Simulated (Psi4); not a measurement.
# C2H7NSi (SMILES C=N[SiH2]C) at TPSSh/6-31G(d) (spherical functions)

What is the vertical singlet–triplet gap of C2H7NSi at TPSSh/6-31G* (spherical functions)? 

Program for the calculation: Psi4 1.11.

4 further runs of the same task are left out: 4 set aside as unsound or not needed.

### Step 1. The molecule

C2H7NSi has 11 atoms, charge 0, and is taken as a singlet. As SMILES, `C=N[SiH2]C`. The coordinates come from a PBE0-D4/def2-TZVP relaxation. This is one conformer, not always the lowest.

Bond lengths: C1–N2 1.257 Å, N2–Si3 1.747 Å, Si3–C4 1.862 Å, C1–H5 1.097 Å, C1–H6 1.103 Å, Si3–H7 1.497 Å, Si3–H8 1.486 Å, C4–H9 1.092 Å, C4–H10 1.093 Å, C4–H11 1.092 Å. Some angles: C1–N2–Si3 124.0°, N2–Si3–C4 108.8°, N2–C1–H5 120.4°, N2–C1–H6 124.2°, N2–Si3–H7 110.9°, N2–Si3–H8 106.9°, C4–Si3–H7 110.6°, C4–Si3–H8 110.8°, Si3–C4–H9 110.4°, Si3–C4–H10 110.6°.

### Step 2. Energy and forces at TPSSh/6-31G(d) (spherical functions)

c2h7nsi.xyz reads:

```xyz
11
C2H7NSi
C     -0.763200     2.027200     0.389900
N     -0.749500     1.001600    -0.336400
Si    -0.379200    -0.602800     0.247400
C      1.068600    -1.271000    -0.713200
H     -0.997700     3.009000    -0.039500
H     -0.550300     2.023600     1.471900
H     -0.075100    -0.581600     1.713400
H     -1.590400    -1.434700     0.023400
H      0.849500    -1.270200    -1.783000
H      1.292800    -2.296000    -0.407900
H      1.959900    -0.662200    -0.545500
```

calc.py reads:

```python
import psi4

psi4.set_memory('1600 MB')
psi4.set_num_threads(1)
psi4.core.set_output_file('run.log', False)

with open('c2h7nsi.xyz') as f:
    atoms = ''.join(f.readlines()[2:])
m = psi4.geometry('0 1\n' + atoms + 'symmetry c1\nno_reorient\nno_com')

psi4.set_options({
    'basis': '6-31G*',
    'reference': 'rks',
    'puream': True,
    'e_convergence': 1e-09,
    'd_convergence': 1e-08,
    'scf_type': 'pk',
    'dft_radial_points': 99,
    'dft_spherical_points': 590,
})

result, w = psi4.gradient("tpssh", molecule=m, return_wfn=True)
print('gradient / Eh bohr^-1')
print(result.np.round(6))
print(f'energy = {w.energy():.10f} Eh')
```

Started as:

```bash
$ python calc.py
```

run.log, cut to the lines that bear on the results:

```text
[...]
  Running in c1 symmetry.
[...]
  Nuclear repulsion =  159.522872038719697
[...]
  Multiplicity = 1
[...]
  Nalpha       = 20
  Nbeta        = 20
[...]
    Number of basis functions: 74
[...]
   @RKS iter   1:  -424.29720596766026   -2.92783e-01   1.15410e-02 DIIS/ADIIS
[...]
   @RKS iter  12:  -424.67123010096316   -1.13687e-12   2.29585e-09 DIIS
[...]
    Orbital Energies [Eh]
    ---------------------
    Doubly Occupied:
       1A    -65.981731     2A    -14.245552     3A    -10.172418
       4A    -10.101465     5A     -5.213669     6A     -3.561932
       7A     -3.560394     8A     -3.559939     9A     -0.872767
      10A     -0.683477    11A     -0.597352    12A     -0.501982
      13A     -0.439082    14A     -0.410467    15A     -0.394852
      16A     -0.373842    17A     -0.343250    18A     -0.314109
      19A     -0.293998    20A     -0.224719
[...]
  @RKS Final Energy:  -424.67123010096316
   => Energetics <=
    Nuclear Repulsion Energy =            159.5228720387196972
    One-Electron Energy =                -899.1387128895212300
    Two-Electron Energy =                 352.3247530143098061
    DFT Exchange-Correlation Energy =     -37.3801422644714449
    Empirical Dispersion Energy =           0.0000000000000000
    VV10 Nonlocal Energy =                  0.0000000000000000
    Total Energy =                       -424.6712301009631574
[...]
 Multipole Moments:
 ------------------------------------------------------------------------------------
     Multipole            Electronic (a.u.)      Nuclear  (a.u.)        Total (a.u.)
 ------------------------------------------------------------------------------------
 L = 1.  Multiply by 2.5417464519 to convert [e a0] to [Debye]
 Dipole X            :         15.1167726          -14.8044924            0.3122802
 Dipole Y            :         -3.4663498            3.5849994            0.1186497
 Dipole Z            :          1.0658572           -0.7524889            0.3133683
 Magnitude           :                                                    0.4580353
[...]
  -Total Gradient:
     Atom            X                  Y                   Z
    ------   -----------------  -----------------  -----------------
       1        0.000091740344    -0.013917760974    -0.010438390474
       2        0.001818947412     0.010056139532     0.014327266734
       3        0.004532359781     0.003181380278    -0.005948393018
       4       -0.001908290262     0.001364594314     0.001253859991
       5        0.000114561120    -0.001271420315    -0.000182417592
       6       -0.000021009109    -0.001780171362    -0.001586094128
       7        0.000168218462     0.000805783203     0.000385698018
       8       -0.000850096161    -0.000325518502    -0.000253379185
       9       -0.000260450437     0.000272496364     0.002419311895
      10       -0.001213187773     0.002412342038    -0.000172056794
      11       -0.002465479979    -0.000785927333     0.000187205377
[...]
```

Standard output:

```text
gradient / Eh bohr^-1
[[ 9.2000e-05 -1.3918e-02 -1.0438e-02]
 [ 1.8190e-03  1.0056e-02  1.4327e-02]
 [ 4.5320e-03  3.1810e-03 -5.9480e-03]
 [-1.9080e-03  1.3650e-03  1.2540e-03]
 [ 1.1500e-04 -1.2710e-03 -1.8200e-04]
 [-2.1000e-05 -1.7800e-03 -1.5860e-03]
 [ 1.6800e-04  8.0600e-04  3.8600e-04]
 [-8.5000e-04 -3.2600e-04 -2.5300e-04]
 [-2.6000e-04  2.7200e-04  2.4190e-03]
 [-1.2130e-03  2.4120e-03 -1.7200e-04]
 [-2.4650e-03 -7.8600e-04  1.8700e-04]]
energy = -424.6712301010 Eh
```

Wall time 48 s (1 thread of AMD EPYC 9R45 (Zen 5), shared host); peak memory 1.2 GiB.

### Step 3. The triplet, same level

input.inp reads:

```
memory 1600 MB

molecule system {
  0 3
  C     -0.763200     2.027200     0.389900
  N     -0.749500     1.001600    -0.336400
  Si    -0.379200    -0.602800     0.247400
  C      1.068600    -1.271000    -0.713200
  H     -0.997700     3.009000    -0.039500
  H     -0.550300     2.023600     1.471900
  H     -0.075100    -0.581600     1.713400
  H     -1.590400    -1.434700     0.023400
  H      0.849500    -1.270200    -1.783000
  H      1.292800    -2.296000    -0.407900
  H      1.959900    -0.662200    -0.545500
  units angstrom
  symmetry c1
  no_reorient
  no_com
}

set basis 6-31G*
set reference uks
set puream true
set e_convergence 1e-09
set d_convergence 1e-08
set scf_type pk
set dft_radial_points 99
set dft_spherical_points 590
set maxiter 100

E, wfn = gradient("tpssh", return_wfn=True)
oeprop(wfn, "DIPOLE", "WIBERG_LOWDIN_INDICES", "LOWDIN_CHARGES")
```

Started as:

```bash
$ psi4 input.inp input.out -n 1
```

input.out, cut to the lines that bear on the results:

```text
[...]
  Running in c1 symmetry.
[...]
  Nuclear repulsion =  159.522872038719697
[...]
  Multiplicity = 3
[...]
  Nalpha       = 21
  Nbeta        = 19
[...]
    Number of basis functions: 74
[...]
   @UKS iter   1:  -424.16775642172365   -1.63334e-01   1.11535e-02 ADIIS/DIIS
[...]
   @UKS iter  16:  -424.53855431254533   -4.54747e-13   3.11786e-09 DIIS
[...]
   @S^2 Observed:                2.005805687E+00
[...]
  @UKS Final Energy:  -424.53855431254533
   => Energetics <=
    Nuclear Repulsion Energy =            159.5228720387196972
    One-Electron Energy =                -898.8216038025302623
    Two-Electron Energy =                 352.1568641740947783
    DFT Exchange-Correlation Energy =     -37.3966867228295570
    Empirical Dispersion Energy =           0.0000000000000000
    VV10 Nonlocal Energy =                  0.0000000000000000
    Total Energy =                       -424.5385543125453296
[...]
  -Total Gradient:
     Atom            X                  Y                   Z
    ------   -----------------  -----------------  -----------------
       1        0.008952169066    -0.125807439049    -0.050796918907
       2       -0.011915115959     0.103452932000     0.022731499022
       3        0.008477565176     0.012729847004     0.020896812022
       4       -0.001920568433     0.004102444041    -0.001789684752
       5       -0.000547414127     0.001476187014    -0.003423999378
       6        0.000718824770     0.004103015244     0.006821228234
       7        0.002405326438    -0.007102784866     0.004543686808
       8       -0.001909003538     0.004165618360    -0.002309459942
       9       -0.000016857979     0.000355325084     0.002471547460
      10       -0.002169695604     0.003664657490     0.000721620186
      11       -0.002066226443    -0.001128652345     0.000128211338
[...]
```

Wall time 1.8 min (1 thread of AMD EPYC 9R45 (Zen 5), shared host); peak memory 1.2 GiB.

### Step 4. Outcome

Level: TPSSh/6-31G* (spherical functions).

```
                                        quantity          value
                           singlet: total energy  -424.67123 Eh
                          singlet: dipole moment         1.16 D
                            singlet: HOMO energy       -6.11 eV
                            singlet: LUMO energy       -0.94 eV
                          singlet: HOMO–LUMO gap        5.17 eV
               singlet: largest force on an atom     0.905 eV/Å
                           triplet: total energy  -424.53855 Eh
                          triplet: dipole moment         1.01 D
     triplet: HOMO energy (highest over α and β)       -2.42 eV
                                   triplet: ⟨S²⟩          2.006
               triplet: largest force on an atom     6.992 eV/Å
vertical energy of the triplet above the singlet       3.610 eV
```

In words: At this shape the triplet lies 3.61 eV (348 kJ/mol) above the singlet. The largest force (singlet) is 0.90 eV/Å: the shape isn't a stationary point for this species at this level.
